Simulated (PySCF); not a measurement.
# AsH3: NMR shifts in solvents

Aim: compute the NMR shifts of AsH3 (`[AsH3]`), and see what a dielectric continuum does where one was used.

Programs: PySCF 2.14.0, with density-fitted response routines of our own. Each step states its level of theory. These are calculated values for one molecule, in the gas phase or a continuum, unless marked as measured. Atoms count from 0, in the outputs and in this text.

### Step 1. The starting structure

4 atoms, charge 0, multiplicity 1; geometry from: PBE0-D3(BJ)/def2-SVP.

Bonds of the start (Å): As0–H1 1.53, As0–H2 1.53, As0–H3 1.53.

### Step 2. Nuclear shieldings: PBE0/pcSseg-1 in chloroform

The job: settings as JSON, then the geometry in Å.

```
{"job": {"kind": "nmr", "xc": "PBE0", "basis": "pcSseg-1", "solvent": "chloroform", "pop": false}, "charge": 0, "multiplicity": 1}
As     0.010451    -0.010415     0.625258
H     -0.754189    -1.008518    -0.237795
H     -0.497253     1.170038    -0.196088
H      1.261461    -0.141555    -0.237085
```

With the program's defaults for keys left out, this is: GIAO PBE0/pcSseg-1 NMR shielding, non-relativistic, IEF-PCM chloroform.

Log:

```text
coarse grid: 14752 points
cycle   1  E = -2237.1349032229  dE = -1.002e+00  |g| = 6.588e-01  |ddm| = 1.645e+00
cycle   2  E = -2237.1388166332  dE = -3.913e-03  |g| = 4.400e-01  |ddm| = 2.564e-01
cycle   3  E = -2237.1483625999  dE = -9.546e-03  |g| = 7.585e-02  |ddm| = 2.079e-01
cycle   4  E = -2237.1488463790  dE = -4.838e-04  |g| = 9.401e-03  |ddm| = 7.357e-02
cycle   5  E = -2237.1488689433  dE = -2.256e-05  |g| = 4.125e-04  |ddm| = 1.583e-02
cycle   6  E = -2237.1488690051  dE = -6.188e-08  |g| = 6.807e-05  |ddm| = 8.027e-04
final grid: 29192 points
cycle   7  E = -2237.1488797985  dE = -3.326e-09  |g| = 4.639e-05  |ddm| = 3.189e-04
cycle   8  E = -2237.1488797988  dE = -2.674e-10  |g| = 3.875e-05  |ddm| = 5.898e-05
cycle   9  E = -2237.1488797989  dE = -1.419e-10  |g| = 4.793e-06  |ddm| = 2.460e-05
converged SCF energy = -2237.1488797989

GIAO shielding tensors (ppm)
atom      isotropic    diamagn.    paramagn.     s11        s22        s33       span
  0 As    1914.184    2876.303    -962.119   1824.394   1959.027   1959.132    134.738
  1 H       28.819      28.343       0.477     22.223     23.289     40.946     18.723
  2 H       28.819      28.340       0.479     22.223     23.289     40.946     18.723
  3 H       28.819      28.339       0.480     22.223     23.289     40.946     18.723
```

Run time: 1.3 s. Hardware: 1 thread, shared host.

Shifts follow as δ = σ(reference) − σ, with reference shieldings (ppm) from runs at the same level and on the same kind of geometry: ¹H TMS 31.25, ⁷⁵As AsH3 1914. The references are single molecules in the same continuum. Shifts against hydride references such as AlH4− lie on their own scale. This molecule is itself the reference for ⁷⁵As, where its shift is zero by definition. Atoms listed in one row are averaged.

| atoms | environment | σ (ppm) | δ (ppm) |
| --- | --- | --- | --- |
| H1, H2, H3 | hydrogen on an arsenic | 28.82 | 2.43 |
| As0 | arsenic bonded to 3 H | 1914 | 0 |

### Step 3. NMR shieldings: WP04/pcSseg-1 in chloroform

The job: settings as JSON, then the geometry in Å.

```
{"job": {"kind": "nmr", "xc": "WP04", "basis": "pcSseg-1", "solvent": "chloroform", "pop": false}, "charge": 0, "multiplicity": 1}
As     0.010451    -0.010415     0.625258
H     -0.754189    -1.008518    -0.237795
H     -0.497253     1.170038    -0.196088
H      1.261461    -0.141555    -0.237085
```

Level: GIAO WP04/pcSseg-1 NMR shielding, non-relativistic, IEF-PCM chloroform.

Log:

```text
coarse grid: 14752 points
cycle   1  E = -2249.3001633259  dE = -9.626e-01  |g| = 3.016e-01  |ddm| = 1.625e+00
cycle   2  E = -2249.3027646870  dE = -2.601e-03  |g| = 9.950e-02  |ddm| = 4.627e-01
cycle   3  E = -2249.3041271431  dE = -1.362e-03  |g| = 9.286e-02  |ddm| = 2.689e-01
cycle   4  E = -2249.3051592252  dE = -1.032e-03  |g| = 6.105e-03  |ddm| = 8.340e-02
cycle   5  E = -2249.3051731350  dE = -1.391e-05  |g| = 4.441e-04  |ddm| = 1.315e-02
cycle   6  E = -2249.3051732086  dE = -7.354e-08  |g| = 1.098e-04  |ddm| = 8.324e-04
final grid: 29192 points
cycle   7  E = -2249.3051768087  dE = -9.730e-09  |g| = 6.742e-05  |ddm| = 5.265e-04
cycle   8  E = -2249.3051768098  dE = -1.101e-09  |g| = 4.068e-05  |ddm| = 1.400e-04
cycle   9  E = -2249.3051768104  dE = -6.326e-10  |g| = 1.107e-05  |ddm| = 6.281e-05
converged SCF energy = -2249.3051768104

GIAO shielding tensors (ppm)
atom      isotropic    diamagn.    paramagn.     s11        s22        s33       span
  0 As    1755.433    2881.311   -1125.878   1695.942   1785.123   1785.234     89.292
  1 H       29.487      29.431       0.056     23.297     24.443     40.720     17.422
  2 H       29.486      29.428       0.059     23.297     24.443     40.720     17.423
  3 H       29.486      29.425       0.061     23.297     24.443     40.720     17.423
```

Run time: 1.1 s. Hardware: 1 thread, shared host.

Key values: δ As0 0, H1 2.06 ppm (means over like atoms).

### Step 4. NMR shieldings: wB97X-D/pcSseg-1 in chloroform

The job: settings as JSON, then the geometry in Å.

```
{"job": {"kind": "nmr", "xc": "wB97X-D", "basis": "pcSseg-1", "solvent": "chloroform", "pop": false}, "charge": 0, "multiplicity": 1}
As     0.010451    -0.010415     0.625258
H     -0.754189    -1.008518    -0.237795
H     -0.497253     1.170038    -0.196088
H      1.261461    -0.141555    -0.237085
```

Method: GIAO wB97X-D/pcSseg-1 NMR shielding, non-relativistic, IEF-PCM chloroform.

Log:

```text
coarse grid: 14752 points
cycle   1  E = -2237.4822389192  dE = -1.070e+00  |g| = 6.500e-01  |ddm| = 1.634e+00
cycle   2  E = -2237.4888999967  dE = -6.661e-03  |g| = 4.146e-01  |ddm| = 2.771e-01
cycle   3  E = -2237.4976622705  dE = -8.762e-03  |g| = 6.389e-02  |ddm| = 1.944e-01
cycle   4  E = -2237.4979787269  dE = -3.165e-04  |g| = 3.994e-03  |ddm| = 4.121e-02
cycle   5  E = -2237.4979870290  dE = -8.302e-06  |g| = 1.228e-03  |ddm| = 9.339e-03
final grid: 29192 points
cycle   6  E = -2237.4982366355  dE = -9.549e-07  |g| = 7.390e-04  |ddm| = 3.602e-03
cycle   7  E = -2237.4982367259  dE = -9.042e-08  |g| = 7.405e-04  |ddm| = 1.353e-03
cycle   8  E = -2237.4982367689  dE = -4.297e-08  |g| = 6.702e-05  |ddm| = 4.631e-04
cycle   9  E = -2237.4982367734  dE = -4.560e-09  |g| = 2.440e-05  |ddm| = 3.180e-04
cycle  10  E = -2237.4982367738  dE = -3.697e-10  |g| = 2.113e-06  |ddm| = 9.621e-05
converged SCF energy = -2237.4982367738

GIAO shielding tensors (ppm)
atom      isotropic    diamagn.    paramagn.     s11        s22        s33       span
  0 As    1898.795    2876.234    -977.439   1811.635   1942.324   1942.425    130.790
  1 H       28.935      28.622       0.313     22.375     23.452     40.978     18.603
  2 H       28.934      28.619       0.316     22.374     23.451     40.977     18.602
  3 H       28.935      28.617       0.317     22.375     23.451     40.978     18.603
```

Wall time 1.4 s (1 thread, shared host).

This run: δ As0 0, H1 2.43 ppm (means over like atoms).

### Step 5. Shielding tensors: PBE0/pcSseg-1 in dimethylsulfoxide

The job: settings as JSON, then the geometry in Å.

```
{"job": {"kind": "nmr", "xc": "PBE0", "basis": "pcSseg-1", "solvent": "dimethylsulfoxide", "pop": false}, "charge": 0, "multiplicity": 1}
As     0.010451    -0.010415     0.625258
H     -0.754189    -1.008518    -0.237795
H     -0.497253     1.170038    -0.196088
H      1.261461    -0.141555    -0.237085
```

With the program's defaults for keys left out, this is: GIAO PBE0/pcSseg-1 NMR shielding, non-relativistic, IEF-PCM dimethylsulfoxide.

Log:

```text
coarse grid: 14752 points
cycle   1  E = -2237.1352808479  dE = -1.003e+00  |g| = 6.588e-01  |ddm| = 1.645e+00
cycle   2  E = -2237.1390722590  dE = -3.791e-03  |g| = 4.408e-01  |ddm| = 2.563e-01
cycle   3  E = -2237.1486805553  dE = -9.608e-03  |g| = 7.633e-02  |ddm| = 2.104e-01
cycle   4  E = -2237.1491718762  dE = -4.913e-04  |g| = 8.875e-03  |ddm| = 7.322e-02
cycle   5  E = -2237.1491910440  dE = -1.917e-05  |g| = 3.842e-04  |ddm| = 1.500e-02
cycle   6  E = -2237.1491910981  dE = -5.404e-08  |g| = 3.412e-05  |ddm| = 8.591e-04
final grid: 29192 points
cycle   7  E = -2237.1492018738  dE = -2.494e-09  |g| = 2.016e-05  |ddm| = 2.733e-04
cycle   8  E = -2237.1492018739  dE = -9.504e-11  |g| = 9.097e-06  |ddm| = 4.047e-05
converged SCF energy = -2237.1492018739

GIAO shielding tensors (ppm)
atom      isotropic    diamagn.    paramagn.     s11        s22        s33       span
  0 As    1915.730    2876.439    -960.709   1823.926   1961.571   1961.692    137.765
  1 H       28.779      28.335       0.444     22.176     23.222     40.938     18.762
  2 H       28.778      28.333       0.446     22.176     23.222     40.938     18.762
  3 H       28.779      28.331       0.448     22.176     23.222     40.938     18.762
```

Wall time 1.1 s (1 thread, shared host).

This run: δ As0 0, H1 2.46 ppm (means over like atoms).

### Step 6. Nuclear shieldings: PBE0/pcSseg-1 in water

The job: settings as JSON, then the geometry in Å.

```
{"job": {"kind": "nmr", "xc": "PBE0", "basis": "pcSseg-1", "solvent": "water", "pop": false}, "charge": 0, "multiplicity": 1}
As     0.010451    -0.010415     0.625258
H     -0.754189    -1.008518    -0.237795
H     -0.497253     1.170038    -0.196088
H      1.261461    -0.141555    -0.237085
```

Level: GIAO PBE0/pcSseg-1 NMR shielding, non-relativistic, IEF-PCM water.

Log:

```text
coarse grid: 14752 points
cycle   1  E = -2237.1352996151  dE = -1.003e+00  |g| = 6.588e-01  |ddm| = 1.645e+00
cycle   2  E = -2237.1390855290  dE = -3.786e-03  |g| = 4.408e-01  |ddm| = 2.563e-01
cycle   3  E = -2237.1486970960  dE = -9.612e-03  |g| = 7.635e-02  |ddm| = 2.106e-01
cycle   4  E = -2237.1491886943  dE = -4.916e-04  |g| = 8.851e-03  |ddm| = 7.319e-02
cycle   5  E = -2237.1492077176  dE = -1.902e-05  |g| = 3.837e-04  |ddm| = 1.496e-02
cycle   6  E = -2237.1492077716  dE = -5.400e-08  |g| = 3.281e-05  |ddm| = 8.635e-04
final grid: 29192 points
cycle   7  E = -2237.1492185463  dE = -2.473e-09  |g| = 1.931e-05  |ddm| = 2.721e-04
cycle   8  E = -2237.1492185464  dE = -9.095e-11  |g| = 8.266e-06  |ddm| = 4.101e-05
converged SCF energy = -2237.1492185464

GIAO shielding tensors (ppm)
atom      isotropic    diamagn.    paramagn.     s11        s22        s33       span
  0 As    1915.809    2876.446    -960.637   1823.901   1961.702   1961.824    137.923
  1 H       28.776      28.335       0.442     22.173     23.219     40.937     18.764
  2 H       28.776      28.332       0.444     22.173     23.219     40.937     18.764
  3 H       28.777      28.331       0.446     22.174     23.219     40.937     18.764
```

Wall time 1 s (1 thread, shared host).

In short: δ As0 0, H1 2.46 ppm (means over like atoms).

### Step 7. Nuclear shieldings: PBE0/pcSseg-1 in acetonitrile

The job: settings as JSON, then the geometry in Å.

```
{"job": {"kind": "nmr", "xc": "PBE0", "basis": "pcSseg-1", "solvent": "acetonitrile", "pop": false}, "charge": 0, "multiplicity": 1}
As     0.010451    -0.010415     0.625258
H     -0.754189    -1.008518    -0.237795
H     -0.497253     1.170038    -0.196088
H      1.261461    -0.141555    -0.237085
```

Method: GIAO PBE0/pcSseg-1 NMR shielding, non-relativistic, IEF-PCM acetonitrile.

Log:

```text
coarse grid: 14752 points
cycle   1  E = -2237.1352664077  dE = -1.002e+00  |g| = 6.588e-01  |ddm| = 1.645e+00
cycle   2  E = -2237.1390620902  dE = -3.796e-03  |g| = 4.408e-01  |ddm| = 2.563e-01
cycle   3  E = -2237.1486678775  dE = -9.606e-03  |g| = 7.631e-02  |ddm| = 2.103e-01
cycle   4  E = -2237.1491589797  dE = -4.911e-04  |g| = 8.894e-03  |ddm| = 7.324e-02
cycle   5  E = -2237.1491782601  dE = -1.928e-05  |g| = 3.846e-04  |ddm| = 1.503e-02
cycle   6  E = -2237.1491783142  dE = -5.408e-08  |g| = 3.518e-05  |ddm| = 8.559e-04
final grid: 29192 points
cycle   7  E = -2237.1491890906  dE = -2.515e-09  |g| = 2.085e-05  |ddm| = 2.743e-04
cycle   8  E = -2237.1491890908  dE = -1.032e-10  |g| = 9.807e-06  |ddm| = 4.012e-05
converged SCF energy = -2237.1491890908

GIAO shielding tensors (ppm)
atom      isotropic    diamagn.    paramagn.     s11        s22        s33       span
  0 As    1915.669    2876.433    -960.764   1823.946   1961.470   1961.591    137.645
  1 H       28.780      28.335       0.445     22.178     23.225     40.938     18.760
  2 H       28.780      28.333       0.447     22.178     23.225     40.938     18.760
  3 H       28.780      28.331       0.449     22.178     23.225     40.938     18.760
```

Wall time 1 s (1 thread, shared host).

Key values: δ As0 0, H1 2.46 ppm (means over like atoms).

(Part 1 of 2 ends here.)
